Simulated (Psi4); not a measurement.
**B3LYP/6-31G(d) (Cartesian functions) run of SiCl3F (trichlorofluorosilane)**

What is the vertical singlet–triplet gap of SiCl3F (trichlorofluorosilane) at B3LYP/6-31G* (Cartesian functions)? 

The calculation is run with Psi4 1.11.

### Step 1. The system as given

SiCl3F has 5 atoms, charge 0, and is taken as a singlet. SMILES: `F[Si](Cl)(Cl)Cl`. Geometry: relaxed at PBE0-D4/def2-TZVP.

Bond lengths: F1–Si2 1.575 Å, Si2–Cl3 2.014 Å, Si2–Cl4 2.014 Å, Si2–Cl5 2.014 Å. Angles: F1–Si2–Cl3 108.4°, F1–Si2–Cl4 108.4°, F1–Si2–Cl5 108.4°, Cl3–Si2–Cl4 110.6°, Cl3–Si2–Cl5 110.6°, Cl4–Si2–Cl5 110.6°.

### Step 2. Energy and gradient at B3LYP/6-31G(d) (Cartesian functions)

File cl3fsi.xyz:

```xyz
5
Cl3FSi
F      0.865040    -0.916770     1.050170
Si     0.034630    -0.036690     0.042040
Cl    -1.606480     0.640470     0.993830
Cl    -0.482630    -1.187850    -1.527970
Cl     1.189430     1.500840    -0.558060
```

File calc.py:

```python
import psi4

psi4.set_memory('2200 MB')
psi4.set_num_threads(1)
psi4.set_output_file('run.log', False)

with open('cl3fsi.xyz') as f:
    atoms = ''.join(f.readlines()[2:])
molecule = psi4.geometry('0 1\n' + atoms + 'symmetry c1')

psi4.set_options({
    'basis': '6-31G*',
    'reference': 'rks',
    'puream': False,
    'e_convergence': 1e-09,
    'd_convergence': 1e-08,
    'scf_type': 'pk',
    'dft_radial_points': 99,
    'dft_spherical_points': 590,
})

E, wfn = psi4.gradient('b3lyp', return_wfn=True)
psi4.oeprop(wfn, 'MULLIKEN_CHARGES', 'DIPOLE', 'WIBERG_LOWDIN_INDICES')
print('gradient / Eh bohr^-1')
print(E.np.round(6))
print(f'energy = {wfn.energy():.10f} Eh')
```

Launch:

```bash
$ python calc.py
```

run.log, shortened:

```text
[...]
  Running in c1 symmetry.
[...]
  Nuclear repulsion =  451.587218960179257
[...]
  Multiplicity = 1
[...]
  Nalpha       = 37
  Nbeta        = 37
[...]
    Number of basis functions: 91
[...]
   @RKS iter   1: -1770.05713041698527    1.08319e-01   4.78887e-03 ADIIS/DIIS
[...]
   @RKS iter  10: -1770.13220146904177   -2.72848e-12   3.27533e-09 DIIS
[...]
    Orbital Energies [Eh]
    ---------------------
    Doubly Occupied:
       1A   -101.574249     2A   -101.574247     3A   -101.574246
       4A    -66.292037     5A    -24.739601     6A     -9.494361
       7A     -9.494351     8A     -9.494350     9A     -7.255895
      10A     -7.255894    11A     -7.255876    12A     -7.249214
      13A     -7.249206    14A     -7.249205    15A     -7.249143
      16A     -7.249136    17A     -7.249135    18A     -5.428819
      19A     -3.788363    20A     -3.788142    21A     -3.788142
      22A     -1.234435    23A     -0.895596    24A     -0.859035
      25A     -0.859033    26A     -0.585419    27A     -0.503544
      28A     -0.495550    29A     -0.495549    30A     -0.433420
      31A     -0.433419    32A     -0.387186    33A     -0.378930
      34A     -0.378929    35A     -0.354554    36A     -0.354552
[...]
  @RKS Final Energy: -1770.13220146904177
   => Energetics <=
    Nuclear Repulsion Energy =            451.5872189601792570
    One-Electron Energy =               -3346.2108409828570075
    Two-Electron Energy =                1218.1934847554266526
    DFT Exchange-Correlation Energy =     -93.7020642017906340
    Empirical Dispersion Energy =           0.0000000000000000
    VV10 Nonlocal Energy =                  0.0000000000000000
    Total Energy =                      -1770.1322014690417745
[...]
  -Total Gradient:
     Atom            X                  Y                   Z
    ------   -----------------  -----------------  -----------------
       1       -0.008252021821     0.008747062433    -0.010019792961
       2        0.002779674857    -0.002946455991     0.003370871222
       3        0.008936093006    -0.003687892330    -0.005179424762
       4        0.002817655463     0.006268984388     0.008558314065
       5       -0.006281519941    -0.008371499403     0.003268533766
[...]
 Multipole Moments:
 ------------------------------------------------------------------------------------
     Multipole            Electronic (a.u.)      Nuclear  (a.u.)        Total (a.u.)
 ------------------------------------------------------------------------------------
 L = 1.  Multiply by 2.5417464519 to convert [e a0] to [Debye]
 Dipole X            :          0.2720572           -0.3311685           -0.0591113
 Dipole Y            :         -0.2883005            0.3509818            0.0626813
 Dipole Z            :          0.3302614           -0.4020455           -0.0717842
 Magnitude           :                                                    0.1121430
[...]
  Mulliken Charges: (a.u.)
   Center  Symbol    Alpha    Beta     Spin     Total
       1     F     4.65040  4.65040  0.00000 -0.30080
       2    SI     6.61761  6.61761  0.00000  0.76478
       3    CL     8.57733  8.57733  0.00000 -0.15466
       4    CL     8.57733  8.57733  0.00000 -0.15466
       5    CL     8.57733  8.57733  0.00000 -0.15466
   Total alpha = 37.00000, Total beta = 37.00000, Total charge =  0.00000
  Wiberg Bond Indices using Orthogonal Lowdin Orbitals:
[...]
```

Standard output:

```text
gradient / Eh bohr^-1
[[-0.008252  0.008747 -0.01002 ]
 [ 0.00278  -0.002946  0.003371]
 [ 0.008936 -0.003688 -0.005179]
 [ 0.002818  0.006269  0.008558]
 [-0.006282 -0.008371  0.003269]]
energy = -1770.1322014690 Eh
```

Wall time 20 s (1 thread of Intel Xeon 6975P-C (Granite Rapids), shared host); peak memory 0.89 GiB.

### Step 3. The triplet

File calc.dat:

```
memory 2200 MB

molecule geom {
  0 3
  F      0.865040    -0.916770     1.050170
  Si     0.034630    -0.036690     0.042040
  Cl    -1.606480     0.640470     0.993830
  Cl    -0.482630    -1.187850    -1.527970
  Cl     1.189430     1.500840    -0.558060
  symmetry c1
}

set basis 6-31G*
set reference uks
set puream false
set e_convergence 1e-09
set d_convergence 1e-08
set scf_type pk
set dft_radial_points 99
set dft_spherical_points 590
set maxiter 100

e, wfn = gradient('b3lyp', return_wfn=True)
oeprop(wfn, 'WIBERG_LOWDIN_INDICES', 'LOWDIN_CHARGES', 'MULLIKEN_CHARGES')
print_variables()
```

Launch:

```bash
$ psi4 -n 1 calc.dat calc.out
```

calc.out, shortened:

```text
[...]
  Running in c1 symmetry.
[...]
  Nuclear repulsion =  451.587218960179257
[...]
  Multiplicity = 3
[...]
  Nalpha       = 38
  Nbeta        = 36
[...]
    Number of basis functions: 91
[...]
   @UKS iter   1: -1769.78003262642801    3.85417e-01   4.93688e-03 ADIIS/DIIS
[...]
   @UKS iter  14: -1769.86255561654843   -7.95808e-12   4.51823e-09 DIIS
[...]
   @S^2 Observed:                2.004404930E+00
[...]
  @UKS Final Energy: -1769.86255561654843
   => Energetics <=
    Nuclear Repulsion Energy =            451.5872189601792570
    One-Electron Energy =               -3346.5288768366917793
    Two-Electron Energy =                1218.7961370742380041
    DFT Exchange-Correlation Energy =     -93.7170348142737879
    Empirical Dispersion Energy =           0.0000000000000000
    VV10 Nonlocal Energy =                  0.0000000000000000
    Total Energy =                      -1769.8625556165484340
[...]
 Multipole Moments:
 ------------------------------------------------------------------------------------
     Multipole            Electronic (a.u.)      Nuclear  (a.u.)        Total (a.u.)
 ------------------------------------------------------------------------------------
 L = 1.  Multiply by 2.5417464519 to convert [e a0] to [Debye]
 Dipole X            :          0.2458815           -0.3311685           -0.0852871
 Dipole Y            :         -0.2606472            0.3509818            0.0903346
 Dipole Z            :          0.2985481           -0.4020455           -0.1034974
 Magnitude           :                                                    0.1616971
[...]
  -Total Gradient:
     Atom            X                  Y                   Z
    ------   -----------------  -----------------  -----------------
       1       -0.020502206375     0.021732135958    -0.024891422635
       2       -0.012233246073     0.012959836515    -0.014849001733
       3        0.077231319816    -0.027934942264    -0.055675623389
       4        0.020186317057     0.064860339265     0.072321462887
       5       -0.064682235967    -0.071608502688     0.023092925545
[...]
```

Wall time 27 s (1 thread of Intel Xeon 6975P-C (Granite Rapids), shared host); peak memory 0.89 GiB.

### Step 4. What came out

At B3LYP/6-31G* (Cartesian functions):

| quantity | value |
| --- | --- |
| singlet: total energy | -1770.13220 Eh |
| singlet: dipole moment | 0.29 D |
| singlet: HOMO energy | -9.35 eV |
| singlet: LUMO energy | -0.61 eV |
| singlet: HOMO–LUMO gap | 8.74 eV |
| singlet: largest force on an atom | 0.805 eV/Å |
| triplet: total energy | -1769.86256 Eh |
| triplet: dipole moment | 0.41 D |
| triplet: HOMO energy (highest over α and β) | -2.06 eV |
| triplet: ⟨S²⟩ | 2.004 |
| triplet: largest force on an atom | 5.102 eV/Å |
| vertical energy of the triplet above the singlet | 7.337 eV |

In words: At this shape the triplet lies 7.34 eV (708 kJ/mol) above the singlet. The largest force (singlet) is 0.80 eV/Å: the shape isn't a stationary point for this species at this level. Mulliken charges (singlet) run from -0.30 on F1 to +0.76 on Si2; they depend strongly on the basis.
